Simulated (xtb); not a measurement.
**One shape, several levels: MoCl2OF2 (SMILES [O]=[Mo]([F])([F])([Cl])[Cl])**

Aim: a comparison of 3 runs (GFN0-xTB, GFN1-xTB, GFN2-xTB) of MoCl2OF2. 

The calculation is run with xtb 6.7.1.

4 further runs of the same task are left out: 4 set aside as unsound or not needed.

**1. The molecule**

MoCl2OF2 has 6 atoms, charge 0, and is taken as a singlet. SMILES: `[O]=[Mo]([F])([F])([Cl])[Cl]`. Geometry: relaxed at PBE0-D4/def2-TZVP.

Bond lengths: O1–Mo2 1.638 Å, Mo2–F3 1.842 Å, Mo2–F4 1.842 Å, Mo2–Cl5 2.263 Å, Mo2–Cl6 2.263 Å. Angles: O1–Mo2–F3 106.1°, O1–Mo2–F4 106.1°, O1–Mo2–Cl5 104.0°, O1–Mo2–Cl6 104.0°, F3–Mo2–F4 83.3°, F3–Mo2–Cl5 149.8°, F3–Mo2–Cl6 86.0°, F4–Mo2–Cl5 86.0°, F4–Mo2–Cl6 149.8°, Cl5–Mo2–Cl6 89.4°.

**2. Energy and gradient at GFN0-xTB (run 1)**

Input file mol.xyz:

```xyz
6
start
O     -0.90320     0.01810    -1.46600
Mo    -0.06570    -0.07590    -0.06140
F     -1.25450    -0.69970     1.20020
F      0.59390    -1.79390     0.02470
Cl     2.03740     0.53240    -0.63580
Cl    -0.36580     1.95490     0.89210
```

Started as:

```
$ xtb -u 0 --gfn 0 --grad -- mol.xyz > mol.out 2> xtb.err
```

Standard output:

```text
* xtb version 6.7.1
[...]
          :  # basis functions                  42          :
[...]
          :  # electrons                        40          :
[...]
 Zeroth order Hamiltonian       ...        0 min,  0.000 sec ( 12.522%)
[...]
         ::                     SUMMARY                     ::
         :::::::::::::::::::::::::::::::::::::::::::::::::::::
         :: total energy             -22.161706286383 Eh    ::
         :: gradient norm              0.028165780499 Eh/a0 ::
         :: HOMO-LUMO gap              4.344527910195 eV    ::
         ::.................................................::
         :: H0 energy                -22.063964646868 Eh    ::
         :: repulsion energy           0.044627572890 Eh    ::
         :: electrostat energy        -0.140155511526 Eh    ::
         :: -> Gsolv                   0.000000000000 Eh    ::
         ::    -> Gsasa                0.000000000000 Eh    ::
         ::    -> Gshift               0.000000000000 Eh    ::
         :: dispersion energy         -0.002213700879 Eh    ::
         :: short-range corr.         -0.000000000000 Eh    ::
         :: add. restraining           0.000000000000 Eh    ::
         :: total charge               0.000000000000 e     ::
         :::::::::::::::::::::::::::::::::::::::::::::::::::::
[...]
        20        2.0000           -0.4389060             -11.9432 (HOMO)
        21                         -0.2792475              -7.5987 (LUMO)
[...]
          | TOTAL ENERGY              -22.161706286383 Eh   |
          | GRADIENT NORM               0.028165780499 Eh/α |
          | HOMO-LUMO GAP               4.344527910195 eV   |
           -------------------------------------------------
[...]
```

Standard error:

```text
normal termination of xtb
```

It took 0.034 s on 1 thread of Intel Xeon Platinum 8559C (Emerald Rapids), shared host.

**3. Energy and gradient at GFN1-xTB (run 2)**

Input file struc.xyz:

```xyz
6

O     -0.903200     0.018100    -1.466000
Mo    -0.065700    -0.075900    -0.061400
F     -1.254500    -0.699700     1.200200
F      0.593900    -1.793900     0.024700
Cl     2.037400     0.532400    -0.635800
Cl    -0.365800     1.954900     0.892100
```

Started as:

```
$ xtb --gfn1 --grad --json -- struc.xyz | tee run.log
```

Standard output:

```text
* xtb version 6.7.1
[...]
          :  # basis functions                  42          :
[...]
          :  # electrons                        40          :
[...]
          :  Hamiltonian                  GFN1-xTB          :
[...]
          :  net charge                          0          :
          :  unpaired electrons                  0          :
[...]
   *** convergence criteria satisfied after 10 iterations ***
[...]
         ::                     SUMMARY                     ::
         :::::::::::::::::::::::::::::::::::::::::::::::::::::
         :: total energy             -25.770880375649 Eh    ::
         :: gradient norm              0.052820343612 Eh/a0 ::
         :: HOMO-LUMO gap              3.587822749161 eV    ::
         ::.................................................::
         :: SCC energy               -25.827292428677 Eh    ::
         :: -> electrostatic           0.241040013035 Eh    ::
         :: repulsion energy           0.059303876769 Eh    ::
         :: dispersion energy         -0.002891823741 Eh    ::
         :: halogen bond corr.         0.000000000000 Eh    ::
         :: add. restraining           0.000000000000 Eh    ::
         :: total charge               0.000000000000 e     ::
         :::::::::::::::::::::::::::::::::::::::::::::::::::::
[...]
        20        2.0000           -0.5101676             -13.8824 (HOMO)
        21                         -0.3783176             -10.2945 (LUMO)
[...]
          | TOTAL ENERGY              -25.770880375649 Eh   |
          | GRADIENT NORM               0.052820343612 Eh/α |
          | HOMO-LUMO GAP               3.587822749161 eV   |
           -------------------------------------------------
[...]
```

Standard error:

```text
normal termination of xtb
```

Wall time 0.034 s (1 thread of Intel Xeon Platinum 8559C (Emerald Rapids), shared host).

**4. Energy and forces at GFN2-xTB (run 3)**

Input file .CHRG:

```
0
```

Input file .UHF:

```
0
```

Input file struc.tmol:

```
$coord
     -1.706800635762      0.034204042856     -2.770338498701  o
     -0.124155006388     -0.143430212859     -0.116029184052  mo
     -2.370661423343     -1.322241369401      2.268049294776  f
      1.122308345415     -3.389979694966      0.046676235278  f
      3.850128006313      1.006090188751     -1.201487870037  cl
     -0.691261816388      3.694225601031      1.685824675779  cl
$end
```

Started as:

```
$ xtb struc.tmol --json --grad --gfn 2 | tee run.log
```

Standard output:

```text
* xtb version 6.7.1
[...]
          :  # basis functions                  42          :
[...]
          :  # electrons                        40          :
[...]
          :  Hamiltonian                  GFN2-xTB          :
[...]
          :  net charge                          0          :
          :  unpaired electrons                  0          :
[...]
   *** convergence criteria satisfied after 17 iterations ***
[...]
         ::                     SUMMARY                     ::
         :::::::::::::::::::::::::::::::::::::::::::::::::::::
         :: total energy             -24.889144887673 Eh    ::
         :: gradient norm              0.028651415525 Eh/a0 ::
         :: HOMO-LUMO gap              2.614267506283 eV    ::
         ::.................................................::
         :: SCC energy               -24.926700045233 Eh    ::
         :: -> isotropic ES            0.125112680728 Eh    ::
         :: -> anisotropic ES         -0.001146842329 Eh    ::
         :: -> anisotropic XC         -0.000100364640 Eh    ::
         :: -> dispersion             -0.006254738412 Eh    ::
         :: repulsion energy           0.037555157560 Eh    ::
         :: add. restraining           0.000000000000 Eh    ::
         :: total charge               0.000000000000 e     ::
         :::::::::::::::::::::::::::::::::::::::::::::::::::::
[...]
        20        2.0000           -0.4829730             -13.1424 (HOMO)
        21                         -0.3869004             -10.5281 (LUMO)
[...]
          | TOTAL ENERGY              -24.889144887673 Eh   |
          | GRADIENT NORM               0.028651415525 Eh/α |
          | HOMO-LUMO GAP               2.614267506283 eV   |
           -------------------------------------------------
[...]
```

Standard error:

```text
normal termination of xtb
```

Wall time 0.039 s (1 thread of Intel Xeon Platinum 8559C (Emerald Rapids), shared host).

**5. Overview of the runs**

| run | level | energy (Eh) | dipole moment (D) | HOMO energy (eV) | LUMO energy (eV) | wall time |
| --- | --- | --- | --- | --- | --- | --- |
| 1 | GFN0-xTB | -22.161706 | 2.98 | -11.94 | -7.60 | 0.034 s |
| 2 | GFN1-xTB | -25.770880 | 2.69 | -13.88 | -10.29 | 0.034 s |
| 3 | GFN2-xTB | -24.889145 | 2.41 | -13.14 | -10.53 | 0.039 s |

**6. Outcome**

| quantity | value |
| --- | --- |
| run 3: total energy | -24.88914 Eh |
| run 3: dipole moment | 2.41 D |
| run 3: HOMO energy | -13.14 eV |
| run 3: LUMO energy | -10.53 eV |
| run 3: HOMO–LUMO gap | 2.61 eV |
| run 3: dispersion energy | -16.42 kJ/mol |
| run 3: largest force on an atom | 0.771 eV/Å |
| run 3: mean polarisability (D4 model) | 82.5 bohr³ |

In words: The dipole moment (its size) runs from 2.41 D (GFN2-xTB) to 2.98 D (GFN0-xTB). The HOMO–LUMO gap runs from 2.61 eV (GFN2-xTB) to 4.34 eV (GFN0-xTB). Force-field and semi-empirical energies have zeros of their own, so their totals don't compare. All runs together took 0.11 s, the longest 0.039 s.
